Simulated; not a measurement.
# TaSiNi: the cost of one run

Method: DFT PBE, scalar-relativistic, plane waves, PAW.

**1. Starting point**

It takes space group Amm2 (No. 38, orthorhombic). Conventional cell: a = 4.165 Å, b = 4.761 Å, c = 5.108 Å, α = 90.00°, β = 90.00°, γ = 90.00°. Ta (site symmetry mm2) has 2 Ni at 2.09 Å as nearest neighbours. Si (site symmetry mm2) is surrounded by 3 Ni at 2.03 to 2.44 Å. Ni (site symmetry mm2) has 3 Si at 2.03 to 2.44 Å and 2 Ta at 2.09 Å as nearest neighbours.

Coordinates:

```cif
data_structure
_symmetry_space_group_name_H-M 'P 1'
_symmetry_Int_Tables_number 1
_cell_length_a 4.1652
_cell_length_b 3.4911
_cell_length_c 3.4911
_cell_angle_alpha 85.974
_cell_angle_beta 90.000
_cell_angle_gamma 90.000
_cell_volume 50.64
loop_
_atom_site_label
_atom_site_type_symbol
_atom_site_fract_x
_atom_site_fract_y
_atom_site_fract_z
_atom_site_occupancy
Ta1 Ta 0.50000 0.37486 0.37486 1
Si1 Si 0.00000 0.80496 0.80496 1
Ni1 Ni 0.00000 0.40716 0.40716 1
```

The cell is invented: random cell by space group and Wyckoff sites (Amm2, No. 38). Lengths come from tabulated atomic sizes and are only a guess.

**2. The guess as it stands, on a coarse mesh**

Contents of input.yaml:

```yaml
crystal:
  lattice:
    - [4.16518654, 0.0, 0.0]
    - [0.0, 2.38037485, 2.55378292]
    - [0.0, -2.38037485, 2.55378292]
  atoms:
    - { symbol: Ta, position: [0.5, 0.3748588, 0.3748588] }
    - { symbol: Si, position: [0.0, 0.80495779, 0.80495779] }
    - { symbol: Ni, position: [0.0, 0.40715684, 0.40715684], spin: 2.0 }
basis:
  ecutwfc: 420
kpoints:
  mp_grid: { grid: [4, 6, 6] }
hamiltonian:
  xc: pbe
scf:
  occupations: { method: gaussian, width: 0.1 }
  lower_state_search: "off"
output:
  forces: true
  stress: true
  eigenvalues: true
  populations: true
magnetization:
  spin_polarized: true
```

Command:

```console
$ dft run input.yaml --threads 4 --pin off --max-ram 8192MiB --backend cpu --events-out ev --progress --plain --runs-dir out
```

**Question.** How long does this run take on 4 threads of Intel Xeon Gold 6455B (Sapphire Rapids), shared host, and how much memory does it need?

About 2.5 s, with a peak of 0.47 GiB.
